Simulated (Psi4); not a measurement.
# CH4AlClO (SMILES C[O][AlH][Cl]): MP2/cc-pVDZ (density fitting with cc-pvqz-jkfit, density fitting for correlation, sweep point 5)

Aim: the vertical ionisation energy of CH4AlClO at MP2/cc-pVDZ (density fitting with cc-pvqz-jkfit, density fitting for correlation, sweep point 5), from 2 runs. 

The results are computed with Psi4 1.11.

14 further runs of the same task are left out: 12 that didn't finish, 2 set aside as unsound or not needed. Runs told in other sessions of the task aren't counted.

## (1) The system as given

CH4AlClO: 8 atoms, total charge 0, spin state singlet. SMILES: `C[O][AlH][Cl]`. The shape is that of a PBE0-D4/def2-TZVP optimisation. This is one conformer, not always the lowest.

Bond lengths: C1–O2 1.400 Å, O2–Al3 1.672 Å, Al3–Cl4 2.097 Å, C1–H5 1.094 Å, C1–H6 1.096 Å, C1–H7 1.094 Å, Al3–H8 1.563 Å. Angles: C1–O2–Al3 136.5°, O2–Al3–Cl4 118.9°, O2–C1–H5 109.9°, O2–C1–H6 112.3°, O2–C1–H7 109.8°, O2–Al3–H8 119.8°, Cl4–Al3–H8 121.3°, H5–C1–H6 108.3°, H5–C1–H7 108.0°, H6–C1–H7 108.3°.

## (2) A single-point energy at MP2/cc-pVDZ (density fitting with cc-pvqz-jkfit, density fitting for correlation, sweep point 5)

File calc.in:

```
memory 1600 mb

molecule system {
  0 1
  C      0.132200     1.250600     0.263000
  O      0.645300     0.052000    -0.246000
  Al     0.103400    -1.519700    -0.426600
  Cl    -1.829000    -2.007800     0.224400
  H      0.118400     2.012400    -0.522500
  H     -0.886500     1.136200     0.650000
  H      0.770200     1.612600     1.075000
  H      1.038000    -2.593300    -1.072900
  symmetry c1
}

set puream true
set scf_type df
set num_frozen_docc 12
set df_basis_scf cc-pvqz-jkfit

energy_value = energy("mp2/cc-pVDZ")
```

On the command line:

```sh
$ psi4 -n 1 calc.in calc.out
```

calc.out:

```text
[...]
  Running in c1 symmetry.
[...]
  Nuclear repulsion =  196.040773346777712
[...]
  Multiplicity = 1
[...]
  Nalpha       = 24
  Nbeta        = 24
[...]
    Number of basis functions: 84
[...]
   @DF-RHF iter   1:  -816.50361034679304   -8.76190e-01   5.18029e-03 ADIIS/DIIS
[...]
   @DF-RHF iter  11:  -816.59544010371496   -4.32010e-12   6.00761e-09 DIIS
[...]
    Orbital Energies [Eh]
    ---------------------
    Doubly Occupied:
       1A   -104.815270     2A    -58.523339     3A    -20.547011
       4A    -11.284429     5A    -10.544074     6A     -8.010908
       7A     -8.008929     8A     -8.008757     9A     -4.936890
      10A     -3.252020    11A     -3.251848    12A     -3.249636
      13A     -1.337479    14A     -1.078617    15A     -0.921966
      16A     -0.662182    17A     -0.622003    18A     -0.617949
      19A     -0.552797    20A     -0.487103    21A     -0.472359
      22A     -0.457270    23A     -0.453417    24A     -0.448447
[...]
  @DF-RHF Final Energy:  -816.59544010371496
   => Energetics <=
    Nuclear Repulsion Energy =            196.0407733467777120
    One-Electron Energy =               -1520.1830282411215194
    Two-Electron Energy =                 507.5468147906287868
    Total Energy =                       -816.5954401037149637
[...]
 Multipole Moments:
 ------------------------------------------------------------------------------------
     Multipole            Electronic (a.u.)      Nuclear  (a.u.)        Total (a.u.)
 ------------------------------------------------------------------------------------
 L = 1.  Multiply by 2.5417464519 to convert [e a0] to [Debye]
 Dipole X            :         -3.3524760            3.5374040            0.1849280
 Dipole Y            :         -6.8141632            7.1758341            0.3616709
 Dipole Z            :         -0.3808383            0.3982387            0.0174004
 Magnitude           :                                                    0.4065796
[...]
```

Run time: 3.3 s. Hardware: 1 thread of Intel Xeon 6975P-C (Granite Rapids), shared host; peak memory 0.28 GiB.

## (3) The doublet cation at the same level

File job.inp:

```
memory 1.6 GB

molecule molecule1 {
  1 2
  C      0.132200     1.250600     0.263000
  O      0.645300     0.052000    -0.246000
  Al     0.103400    -1.519700    -0.426600
  Cl    -1.829000    -2.007800     0.224400
  H      0.118400     2.012400    -0.522500
  H     -0.886500     1.136200     0.650000
  H      0.770200     1.612600     1.075000
  H      1.038000    -2.593300    -1.072900
  symmetry c1
}

set reference uhf
set puream true
set scf_type df
set num_frozen_docc 12
set df_basis_scf cc-pvqz-jkfit
set maxiter 100
set soscf true
set soscf_start_convergence 0.001

energy('mp2/cc-pVDZ')
```

On the command line:

```sh
$ psi4 -i job.inp -o job.out -n 1
```

job.out:

```text
[...]
  Running in c1 symmetry.
[...]
  Nuclear repulsion =  196.040773346777712
[...]
  Multiplicity = 2
[...]
  Nalpha       = 24
  Nbeta        = 23
[...]
    Number of basis functions: 84
[...]
   @DF-UHF iter   1:  -816.04600640475348   -4.18586e-01   5.33073e-03 DIIS/ADIIS
[...]
   @DF-UHF iter  96:  -816.19313865884328   -1.13687e-12   8.39651e-09 SOSCF, nmicro=conv
[...]
   @S^2 Observed:                7.583046031E-01
[...]
    Orbital Energies [Eh]
    ---------------------
    Alpha Occupied:
       1A   -105.212608     2A    -58.743794     3A    -20.731777
       4A    -11.433933     5A    -10.940178     6A     -8.425228
       7A     -8.401170     8A     -8.399139     9A     -5.159353
      10A     -3.474687    11A     -3.473145    12A     -3.471081
      13A     -1.516069    14A     -1.480207    15A     -1.078522
      16A     -0.901223    17A     -0.897301    18A     -0.824902
      19A     -0.817716    20A     -0.779176    21A     -0.778709
      22A     -0.681571    23A     -0.630289    24A     -0.614713
    Alpha Virtual:
      25A     -0.118261    26A     -0.097777    27A     -0.033831
[...]
  @DF-UHF Final Energy:  -816.19313865884328
   => Energetics <=
    Nuclear Repulsion Energy =            196.0407733467777120
    One-Electron Energy =               -1507.9053569512020658
    Two-Electron Energy =                 495.6714449455810723
    Total Energy =                       -816.1931386588432815
  UHF NO Occupations:
  HONO-2 :   22  A 1.9991729
  HONO-1 :   23  A 1.9969600
  HONO-0 :   24  A 1.0000000
  LUNO+0 :   25  A 0.0030400
  LUNO+1 :   26  A 0.0008271
[...]
 Multipole Moments:
 ------------------------------------------------------------------------------------
     Multipole            Electronic (a.u.)      Nuclear  (a.u.)        Total (a.u.)
 ------------------------------------------------------------------------------------
 L = 1.  Multiply by 2.5417464519 to convert [e a0] to [Debye]
 Dipole X            :         -4.7451055            3.5374040           -1.2077015
 Dipole Y            :         -8.2235245            7.1758341           -1.0476904
 Dipole Z            :         -0.1795025            0.3982387            0.2187362
 Magnitude           :                                                    1.6137050
[...]
```

Run time: 28 s. Hardware: 1 thread of Intel Xeon 6975P-C (Granite Rapids), shared host; peak memory 0.29 GiB.

## (4) Outcome

At MP2/cc-pVDZ (density fitting with cc-pvqz-jkfit, density fitting for correlation, sweep point 5), 12 core orbitals frozen:

```
                                                                  quantity          value
                                            singlet CH4AlClO: total energy  -817.11750 Eh
                     singlet CH4AlClO: HOMO energy (Hartree–Fock orbitals)      -12.20 eV
                     singlet CH4AlClO: LUMO energy (Hartree–Fock orbitals)        2.02 eV
                   singlet CH4AlClO: HOMO–LUMO gap (Hartree–Fock orbitals)       14.22 eV
            singlet CH4AlClO: correlation energy (12 core orbitals frozen)     -522.1 mEh
                                              doublet cation: total energy  -816.68838 Eh
doublet cation: HOMO energy (Hartree–Fock orbitals) (highest over α and β)      -16.71 eV
 doublet cation: LUMO energy (Hartree–Fock orbitals) (lowest over α and β)       -9.54 eV
              doublet cation: correlation energy (12 core orbitals frozen)     -495.2 mEh
                         doublet cation: ⟨S²⟩ of the reference determinant          0.758
                        vertical ionisation energy (to the doublet cation)      11.677 eV
```

**Reading.** Removing an electron at fixed nuclei costs 11.68 eV (1127 kJ/mol).
